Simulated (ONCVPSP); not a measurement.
# Pseudopotential generation for Ir: ONCV, PBE

Aim: build the potential from the settings below, then test how well it stands in for the atom: other configurations, scattering, ghost states and the plane-wave cutoff that it needs.

Method: ONCVPSP 4.0.1.1 (patched build), PBE, scalar-relativistic.

### 1 Starting point

Typed settings, in words:

| Item | Value |
| --- | --- |
| element | iridium (Ir, Z = 77) |
| type | optimised norm-conserving Vanderbilt (ONCV) |
| frozen core | [Kr] 4d10 |
| valence charge | 31 |
| reference configuration | 4f14 5s2 5p6 5d7 6s1.5 6p0.5 |
| partial waves | 5s+6s: rc 1.40 bohr, ncon 4, nbas 8, qcut 6.7 1/bohr, 2 projectors; 5p+6p: rc 1.80 bohr, ncon 3, nbas 8, qcut 6 1/bohr, 2 projectors; 5d: rc 1.50 bohr, ncon 4, nbas 7, qcut 6.2 1/bohr, 2 projectors, debl 3.1 Ha; 4f: rc 0.60 bohr, ncon 4, nbas 9, qcut 27.4 1/bohr, 3 projectors, debl 1.7 Ha |
| local potential | polynomial inside 0.40 bohr (lpopt 5, dvloc0 4 Ha) |
| core correction | Teter function, fcfact 5, rcfact 1.45 |

An earlier all-electron run gives the scale for the radii.

All-electron outer shells of the reference configuration (PBE, scalar-relativistic, ld1.x):

```
shell  level (eV)  outermost node (bohr)  outermost maximum (bohr)
   4p     -497.85                   0.23                      0.42
   4d     -291.98                   0.21                      0.42
   5s      -98.99                   0.50                      0.89
   4f      -63.18                      –                      0.39
   5p      -55.71                   0.54                      1.01
   5d       -8.09                   0.59                      1.29
   6s       -7.03                   1.17                      2.38
   6p       -1.71                   1.39                      3.38
```

### 2 The generation run

Input file Ir.dat:

```
# ATOM AND REFERENCE CONFIGURATION
# atsym  z   nc   nv     iexc    psfile
  Ir 77.00    9    6        4      upf
#
#   n    l    f
    1    0    2.00
    2    0    2.00
    2    1    6.00
    3    0    2.00
    3    1    6.00
    3    2   10.00
    4    0    2.00
    4    1    6.00
    4    2   10.00
    4    3   14.00
    5    0    2.00
    5    1    6.00
    5    2    7.00
    6    0    1.50
    6    1    0.50
#
# PSEUDOPOTENTIAL AND OPTIMIZATION
# lmax
    3
#
#   l,   rc,      ep,       ncon, nbas, qcut
    0    1.40    0.00    4    8    6.70
    1    1.80    0.00    3    8    6.00
    2    1.50    0.00    4    7    6.20
    3    0.60    0.00    4    9   27.40
#
# LOCAL POTENTIAL
# lloc, lpopt,  rc(5),   dvloc0
    4    5    0.40    4.00
#
# VANDERBILT-KLEINMAN-BYLANDER PROJECTORs
# l, nproj, debl
    0    2    0.80
    1    2    0.80
    2    2    3.10
    3    3    1.70
#
# MODEL CORE CHARGE
# icmod, fcfact, rcfact
    3    5.00    1.45
#
# LOG DERIVATIVE ANALYSIS
# epsh1, epsh2, depsh
   -5.00    5.00    0.04
#
# OUTPUT GRID
# rlmax, drl
    6.00    0.01
#
# TEST CONFIGURATIONS
# ncnf
    4
# nvcnf
#   n    l    f
    6
    4    3   14.00
    5    0    2.00
    5    1    6.00
    5    2    7.00
    6    0    2.00
    6    1    0.00
#
    6
    4    3   14.00
    5    0    2.00
    5    1    6.00
    5    2    7.00
    6    0    1.00
    6    1    0.00
#
    6
    4    3   14.00
    5    0    2.00
    5    1    6.00
    5    2    7.00
    6    0    0.00
    6    1    0.00
#
    6
    4    3   14.00
    5    0    2.00
    5    1    6.00
    5    2    7.00
    6    0    1.00
    6    1    1.00
#
```

Command:

```sh
oncvpsp.x < Ir.dat > Ir.out
```

The output, Ir.out (without the consistency checks and plot data):

```text
ONCVPSP  (Optimized Norm-Conservinng Vanderbilt PSeudopotential)
scalar-relativistic version 4.0.1.1, modified

#   n    l    f        energy (Ha)
    1    0    2.00    -2.7980850E+03
    2    0    2.00    -4.8950210E+02
    2    1    6.00    -4.2519787E+02
    3    0    2.00    -1.1451927E+02
    3    1    6.00    -9.5720024E+01
    3    2   10.00    -7.5046684E+01
    4    0    2.00    -2.4459856E+01
    4    1    6.00    -1.8295623E+01
    4    2   10.00    -1.0730053E+01
    4    3   14.00    -2.3219823E+00
    5    0    2.00    -3.6377047E+00
    5    1    6.00    -2.0471854E+00
    5    2    7.00    -2.9731419E-01
    6    0    1.50    -2.5826799E-01
    6    1    0.50    -6.2749852E-02

Reference configufation results
  iterations    29
  all-electron total energy (Ha)   -1.78274538D+04

Begin loop to  construct optimized pseudo wave functions
and semi-local pseudopoentials for all angular momenta

Calculating optimized projector #   1

 for l=   0

    Fraction of norm inside rc  0.900124
    Optimizing pswf for qcut=   6.70 a_B^-1,  ecut=  22.46 Ha
    Residual kinetic energy error=  1.12D-03 Ha

    Energy error per electron        Cutoff
         Ha          eV             Ha
         0.01000     0.27211       17.45
         0.00100     0.02721       23.59
         0.00010     0.00272       84.42
         0.00001     0.00027      104.41

Calculating optimized projector #   2

 for l=   0

    Fraction of norm inside rc  0.047462
    Optimizing pswf for qcut=   6.70 a_B^-1,  ecut=  22.46 Ha
    Residual kinetic energy error=  5.10D-04 Ha

    Energy error per electron        Cutoff
         Ha          eV             Ha
         0.01000     0.27211       14.76
         0.00100     0.02721       20.86
         0.00010     0.00272       38.35
         0.00001     0.00027       97.58

Calculating optimized projector #   1

 for l=   1

    Fraction of norm inside rc  0.942354
    Optimizing pswf for qcut=   5.99 a_B^-1,  ecut=  17.95 Ha
    Residual kinetic energy error=  7.92D-06 Ha

    Energy error per electron        Cutoff
         Ha          eV             Ha
         0.01000     0.27211       10.83
         0.00100     0.02721       13.61
         0.00010     0.00272       15.77
         0.00001     0.00027       17.74

Calculating optimized projector #   2

 for l=   1

    Fraction of norm inside rc  0.027532
    Optimizing pswf for qcut=   5.99 a_B^-1,  ecut=  17.95 Ha
    Residual kinetic energy error=  1.82D-06 Ha

    Energy error per electron        Cutoff
         Ha          eV             Ha
         0.01000     0.27211        7.28
         0.00100     0.02721       10.55
         0.00010     0.00272       13.26
         0.00001     0.00027       15.56

   Wellstate for l =  2  n =  7
     eigenvalue =   2.8027
     asymptotic potential =   3.3027
     half-point radius =  3.3108

Calculating optimized projector #   1

 for l=   2

    Fraction of norm inside rc  0.461821
    Optimizing pswf for qcut=   6.21 a_B^-1,  ecut=  19.28 Ha
    Residual kinetic energy error=  2.87D-04 Ha

    Energy error per electron        Cutoff
         Ha          eV             Ha
         0.01000     0.27211       13.65
         0.00100     0.02721       17.43
         0.00010     0.00272       21.21
         0.00001     0.00027       40.64

Calculating optimized projector #   2

 for l=   2

    Fraction of norm inside rc  0.085675
    Optimizing pswf for qcut=   6.21 a_B^-1,  ecut=  19.28 Ha
    Residual kinetic energy error=  7.22D-04 Ha

    Energy error per electron        Cutoff
         Ha          eV             Ha
         0.01000     0.27211       14.68
         0.00100     0.02721       18.74
         0.00010     0.00272       23.74
         0.00001     0.00027       38.82

WARNING wellstate: negative energy specified for n= 5 l=  3
WARNING scattering state with energy  0.25000000
WARNING will be used for the first projector

   Wellstate for l =  3  n =  5
     eigenvalue =   0.2500
     asymptotic potential =   0.7500
     half-point radius = 11.5011

   Wellstate for l =  3  n =  6
     eigenvalue =   1.9500
     asymptotic potential =   2.4500
     half-point radius =  3.7181

Calculating optimized projector #   1

 for l=   3

    Fraction of norm inside rc  0.680447
    Optimizing pswf for qcut=  27.40 a_B^-1,  ecut= 375.41 Ha
    Residual kinetic energy error=  4.49D-05 Ha

    Energy error per electron        Cutoff
         Ha          eV             Ha
         0.01000     0.27211      296.02
         0.00100     0.02721      332.55
         0.00010     0.00272      362.20
         0.00001     0.00027      861.67

Calculating optimized projector #   2

 for l=   3

    Fraction of norm inside rc  0.000152
    Optimizing pswf for qcut=  27.40 a_B^-1,  ecut= 375.41 Ha
    Residual kinetic energy error=  1.84D-08 Ha

    Energy error per electron        Cutoff
         Ha          eV             Ha
         0.01000     0.27211       15.80
         0.00100     0.02721      143.08
         0.00010     0.00272      220.53
         0.00001     0.00027      277.89

Calculating optimized projector #   3

 for l=   3

    Fraction of norm inside rc  0.016596
    Optimizing pswf for qcut=  27.40 a_B^-1,  ecut= 375.41 Ha
    Residual kinetic energy error=  3.44D-06 Ha

    Energy error per electron        Cutoff
         Ha          eV             Ha
[... 75 lines left out ...]
   -2.339347D-03   -6.237116D-04
   -2.591146D-03   -1.228305D-02   -1.534741D-02   -1.819928D-02
   -1.076746D-02   -4.329528D-03
   -9.998072D-04   -1.262504D-03   -2.339077D-03   -1.076634D-02
   -2.410476D-02   -1.760957D-02
   -3.430734D-04   -5.322852D-04   -6.236309D-04   -4.328362D-03
   -1.760967D-02   -2.601424D-02

rms 2nd derivative error    1.938813E-03

Pseudoatom total energy -491.940584

Diagnostic tests using Vanderbilt-Kleinman-Bylander pseudopotentials
  1 or more projectors used as specified by nproj input data

   l    rcore       rmatch      e in        delta e   norm test  slope test

   0   1.4000183   1.4425258  -3.6377047  -0.0000381   1.0000214   1.0000134
   0   1.4000183   1.4425258  -0.2582680   0.0000114   1.0000777   1.0000588

   1   1.8107015   1.8656783  -2.0471854  -0.0000009   1.0001896   1.0001882
   1   1.8107015   1.8656783  -0.0627499   0.0000044   1.0000859   1.0000421

   2   1.5042134   1.5498846  -0.2973142   0.0000056   1.0001017   1.0001278
   2   1.5042134   1.5498846   2.8026858   0.0000285   1.0004461   1.0004461

   3   0.6023077   0.6205951  -2.3219823   0.0051234   1.0008200   1.0020344
   3   0.6023077   0.6205951   0.2500000   0.0057107   1.0014826   1.0014826
   3   0.6023077   0.6205951   1.9500000   0.0046397   1.0016786   1.0016786

 Testing for bound ghosts
   n   l    E NL Schr. Eq   E Basis Diag.   E Cutoff

       0                      -74.697921    134.65  WARNING - GHOST(-)
   1   0       -3.637743       -3.637717    134.65
       0                       -2.745928    134.65  WARNING - GHOST(-)
   2   0       -0.258257       -0.155422    134.65

       1                      -37.484736     92.93  WARNING - GHOST(-)
   2   1       -2.047186       -2.047138     92.93
   3   1       -0.062745        0.028234     92.93

       2                       -7.734381    113.78  WARNING - GHOST(-)
   3   2       -0.297309       -0.289556    113.78

       3                    -1036.118630   1683.01  WARNING - GHOST(-)
   4   3       -2.316859       -2.302842   1683.01

 Testing for highly-localized positive-energy ghosts
       l    <radius>/rc     E Basis Diag.   E Cutoff

       3        0.809287      578.358925   1683.01  WARNING - GHOST(+)

Test configuration 0

   n   l     f        eae           eps        diff
   1   0  2.0000-2798.08495672
   2   0  2.0000 -489.50209767
   2   1  6.0000 -425.19786983
   3   0  2.0000 -114.51927498
   3   1  6.0000  -95.72002401
   3   2 10.0000  -75.04668354
   4   0  2.0000  -24.45985635
   4   1  6.0000  -18.29562264
   4   2 10.0000  -10.73005260
   4   3 14.0000   -2.32198227   -2.31685891    5.12D-03
   5   0  2.0000   -3.63770472   -3.63774279   -3.81D-05
   5   1  6.0000   -2.04718537   -2.04718629   -9.23D-07
   5   2  7.0000   -0.29731419   -0.29730861    5.58D-06
   6   0  1.5000   -0.25826799   -0.25825654    1.14D-05
   6   1  0.5000   -0.06274985   -0.06274549    4.37D-06

    Total energies and differences
      AE_ref= -1.78274538D+04  AE_tst= -1.78274538D+04  dif=  0.00D+00
      PS_ref= -4.91940584D+02  PS_tst= -4.91940584D+02  dif=  5.68D-13
      PSP excitation error= -5.68D-13

Test configuration 1

   n   l     f        eae           eps        diff
   1   0  2.0000-2798.04809588
   2   0  2.0000 -489.46589911
   2   1  6.0000 -425.16167727
   3   0  2.0000 -114.48286607
   3   1  6.0000  -95.68361679
   3   2 10.0000  -75.01033426
   4   0  2.0000  -24.42333224
   4   1  6.0000  -18.25911217
   4   2 10.0000  -10.69358011
   4   3 14.0000   -2.28550074   -2.27946864    6.03D-03
   5   0  2.0000   -3.60091853   -3.60077848    1.40D-04
   5   1  6.0000   -2.01014307   -2.01012959    1.35D-05
   5   2  7.0000   -0.26266829   -0.26268975   -2.15D-05
   6   0  2.0000   -0.23267220   -0.23263909    3.31D-05

    Total energies and differences
      AE_ref= -1.78274538D+04  AE_tst= -1.78275495D+04  dif= -9.57D-02
      PS_ref= -4.91940584D+02  PS_tst= -4.92036326D+02  dif= -9.57D-02
      PSP excitation error=  2.11D-05

Test configuration 2

   n   l     f        eae           eps        diff
   1   0  2.0000-2798.35470907
   2   0  2.0000 -489.77016094
   2   1  6.0000 -425.46599407
   3   0  2.0000 -114.78754322
   3   1  6.0000  -95.98829847
   3   2 10.0000  -75.31483082
   4   0  2.0000  -24.72827796
   4   1  6.0000  -18.56402584
   4   2 10.0000  -10.99838306
   4   3 14.0000   -2.59031417   -2.58703962    3.27D-03
   5   0  2.0000   -3.90655020   -3.90709109   -5.41D-04
   5   1  6.0000   -2.31690693   -2.31708221   -1.75D-04
   5   2  7.0000   -0.56312981   -0.56308308    4.67D-05
   6   0  1.0000   -0.49856597   -0.49860272   -3.67D-05

    Total energies and differences
      AE_ref= -1.78274538D+04  AE_tst= -1.78271865D+04  dif=  2.67D-01
      PS_ref= -4.91940584D+02  PS_tst= -4.91673120D+02  dif=  2.67D-01
      PSP excitation error= -1.08D-04

Test configuration 3

   n   l     f        eae           eps        diff
   1   0  2.0000-2798.70196854
   2   0  2.0000 -490.11424978
   2   1  6.0000 -425.81016652
   3   0  2.0000 -115.13187023
   3   1  6.0000  -96.33263159
   3   2 10.0000  -75.65896240
   4   0  2.0000  -25.07279106
   4   1  6.0000  -18.90848291
   4   2 10.0000  -11.34267453
   4   3 14.0000   -2.93449682   -2.93468408   -1.87D-04
   5   0  2.0000   -4.25079574   -4.25224861   -1.45D-03
   5   1  6.0000   -2.66153524   -2.66201009   -4.75D-04
   5   2  7.0000   -0.89701874   -0.89690806    1.11D-04

    Total energies and differences
      AE_ref= -1.78274538D+04  AE_tst= -1.78265445D+04  dif=  9.09D-01
      PS_ref= -4.91940584D+02  PS_tst= -4.91030826D+02  dif=  9.10D-01
      PSP excitation error= -4.31D-04

Test configuration 4

   n   l     f        eae           eps        diff
   1   0  2.0000-2798.11844916
   2   0  2.0000 -489.53495292
   2   1  6.0000 -425.23071410
   3   0  2.0000 -114.55234372
   3   1  6.0000  -95.75309037
   3   2 10.0000  -75.07969452
   4   0  2.0000  -24.49303983
   4   1  6.0000  -18.32879143
   4   2 10.0000  -10.76318259
   4   3 14.0000   -2.35511737   -2.35088710    4.23D-03
   5   0  2.0000   -3.67110672   -3.67131119   -2.04D-04
   5   1  6.0000   -2.08076871   -2.08077485   -6.14D-06
   5   2  7.0000   -0.32833728   -0.32830404    3.32D-05
   6   0  1.0000   -0.28051405   -0.28052646   -1.24D-05
   6   1  1.0000   -0.07759762   -0.07759568    1.94D-06

    Total energies and differences
      AE_ref= -1.78274538D+04  AE_tst= -1.78273542D+04  dif=  9.96D-02
      PS_ref= -4.91940584D+02  PS_tst= -4.91840925D+02  dif=  9.97D-02
      PSP excitation error= -2.87D-05
```

Wall time 8.5 s (1 thread of Intel Xeon Platinum 8488C, shared host).

The projector energies used in the f channel were -2.322, 0.250, 1.950 Ha; the program set a typed value aside.

All-electron and pseudo partial waves u(r) = r·R(r), from the program's wave files:

```tsv
r (bohr)	5s AE	5s PS	5d AE	5d PS
0.090	0.0988	0.0984	0.2456	0.0013
0.180	0.2936	0.2200	0.0818	0.0110
0.270	-0.4569	0.3534	-0.2597	0.0369
0.360	-0.6495	0.4894	-0.3904	0.0837
0.450	-0.2870	0.6297	-0.3082	0.1521
0.540	0.2454	0.7703	-0.1155	0.2394
0.630	0.7075	0.8997	0.1069	0.3402
0.720	1.0160	1.0045	0.3145	0.4471
0.810	1.1730	1.0753	0.4880	0.5518
0.900	1.2110	1.1059	0.6221	0.6462
0.990	1.1677	1.0932	0.7187	0.7241
1.080	1.0756	1.0379	0.7825	0.7815
1.170	0.9591	0.9466	0.8192	0.8175
1.260	0.8351	0.8331	0.8347	0.8338
1.350	0.7142	0.7141	0.8339	0.8336
1.440	0.6023	0.6023	0.8210	0.8209
1.530	0.5024	0.5024	0.7995	0.7994
1.620	0.4155	0.4155	0.7720	0.7719
1.710	0.3411	0.3411	0.7406	0.7405
1.800	0.2785	0.2785	0.7068	0.7067
1.890	0.2263	0.2263	0.6718	0.6717
1.980	0.1832	0.1832	0.6364	0.6363
2.070	0.1478	0.1478	0.6013	0.6013
2.160	0.1189	0.1189	0.5669	0.5669
2.250	0.0954	0.0954	0.5336	0.5336
2.340	0.0764	0.0764	0.5015	0.5014
```

Densities times 4π (e/bohr³); a dash where the program caps the true core:

```tsv
r (bohr)	pseudo valence	true core	model core
0.090	6.482	–	301.3
0.270	258	676.2	231.9
0.450	152.9	248.8	135.5
0.630	56.57	52.87	58.2
0.810	27.82	8.235	17.19
0.990	16.56	1.196	3.025
1.170	10.16	0.1734	0.2048
1.350	6.034	0.02557	0.0004535
1.530	3.549	0.003837	0.005687
1.710	2.136	0.0005888	0.0003345
1.890	1.341	9.192e-05	0.0002434
2.070	0.8786	1.463e-05	0.0001356
2.250	0.5968	2.307e-06	2.576e-06
```

### 3 The configuration tests of the same run

Energies count from the reference configuration 4f14 5s2 5p6 5d7 6s1.5 6p0.5; the error is all-electron less pseudo.

```tsv
valence configuration	charge	ΔE all-electron (eV)	error AE − PS (meV)
4f14 5s2 5p6 5d7 6s2 6p0	0	-2.605	+0.6
4f14 5s2 5p6 5d7 6s1 6p0	+1	7.275	-2.9
4f14 5s2 5p6 5d7 6s0 6p0	+2	24.744	-12
4f14 5s2 5p6 5d7 6s1 6p1	0	2.711	-0.8
```

### 4 Does it scatter like the atom?

Taken from the files of the generation run. The phase is arctan(r·R′/R) of the radial function R, unwrapped, with energies in Ha. A pole is an energy at which the radial function vanishes at the test radius. The pseudo phase is shifted by a multiple of π to meet the all-electron one at the reference energy. Levels narrower than the energy grid can be missing from the poles. The last column is the largest difference on the grid between −0.5 and +0.5 Ha.

| channel | radius (bohr) | reference (Ha) | poles AE | poles PS | window around the reference with phases within 0.05 rad (Ha) | largest difference near zero (rad) |
| --- | --- | --- | --- | --- | --- | --- |
| s | 1.42 | -0.26 | -2.56 | -2.76, -2.56 | above -2.7 | 0.000 |
| p | 1.83 | -0.06 | -1.67 | -1.67 | the whole range | 0.000 |
| d | 1.52 | -0.30 | 2.10 | 2.10 | the whole range | 0.000 |
| f | 0.61 | -2.32 | 4.68 | 4.69 | the whole range | 0.000 |

Phases (rad) along the scan:

```tsv
E (Ha)	f AE	f PS	d AE	d PS
-4.96	-0.590	-0.587	1.269	1.269
-4.48	-0.713	-0.711	1.242	1.242
-4.00	-0.823	-0.821	1.207	1.207
-3.52	-0.919	-0.918	1.161	1.160
-3.04	-1.003	-1.002	1.095	1.095
-2.56	-1.076	-1.075	0.996	0.995
-2.08	-1.139	-1.139	0.829	0.829
-1.60	-1.195	-1.194	0.518	0.518
-1.12	-1.244	-1.243	-0.051	-0.051
-0.64	-1.287	-1.287	-0.689	-0.689
-0.16	-1.326	-1.325	-1.073	-1.073
0.32	-1.360	-1.360	-1.275	-1.275
0.80	-1.392	-1.391	-1.395	-1.395
1.28	-1.420	-1.420	-1.476	-1.476
1.76	-1.446	-1.446	-1.536	-1.536
2.24	-1.470	-1.470	-1.585	-1.585
2.72	-1.493	-1.492	-1.628	-1.628
3.20	-1.514	-1.513	-1.671	-1.671
3.68	-1.533	-1.533	-1.715	-1.715
4.16	-1.552	-1.552	-1.767	-1.767
4.64	-1.569	-1.569	-1.831	-1.832
```

### 5 Plane-wave cutoff and ghosts

From the same output: the cutoffs (Ha) at which the residual kinetic energy of the hardest occupied pseudo-wave falls to 1 and 0.1 mHa per electron are 333 Ha and 362 Ha.

The program's own ghost test: GHOST(-) flagged for s at -2032.6 eV, s at -74.7 eV, p at -1020.0 eV, d at -210.5 eV, f at -28194.2 eV; GHOST(+) flagged for f at 15737.9 eV.

Cutoff (Ha) at which the first wave of each channel reaches a given error (Ha per electron):

```tsv
error	s	p	d	f
1.0e-02	17.4	10.8	13.6	296.0
3.2e-03	19.9	12.4	15.5	316.7
1.0e-03	23.6	13.6	17.4	332.5
3.2e-04	54.1	14.8	19.2	347.7
1.0e-04	84.4	15.8	21.2	362.2
3.2e-05	92.7	16.7	30.5	422.6
1.0e-05	104.4	17.7	40.6	861.7
```

### 6 Outcome

| quantity | value |
| --- | --- |
| cutoffs for 1 and 0.1 mHa per electron, occupied waves | 333 Ha and 362 Ha |
| bound ghosts | s at -2032.63 eV, s at -74.72 eV, p at -1020.01 eV, d at -210.46 eV and 1 more |
| GHOST(+) flags | f at 15738 eV |
| largest miss of a reference level | 139 meV (4f) |
| largest test error (AE − PS) | -12 meV, for 4f14 5s2 5p6 5d7 6s0 6p0 |
| largest phase difference near zero energy, channels read | 0.000 rad |
| rms error of d²Exc/dn², without and with the model core | 4.72 and 1.94 mHa |
| projector energies reset by the program | f: -2.322, 0.250, 1.950 Ha |

In words: A bound ghost (s, p, d, f) makes it unfit for use: electrons can fall into a state that the atom doesn't have. Already in the reference configuration the 4f level is off by 139 meV. By total energies transferability is good: the largest error is 12 meV on 24.7 eV, for 4f14 5s2 5p6 5d7 6s0 6p0. Atomic tests can pass in spite of a ghost, since they solve only for the levels asked. The potential is very hard: the looser tolerance needs 333 Ha. At the looser tolerance the 4f wave is the slowest; 5s needs 24 Ha. Near zero energy the phases of the channels with partial waves agree within 0.001 rad. The program also flags highly localised states, GHOST(+) (f). These are tests on the free atom; a crystal test is still owed.
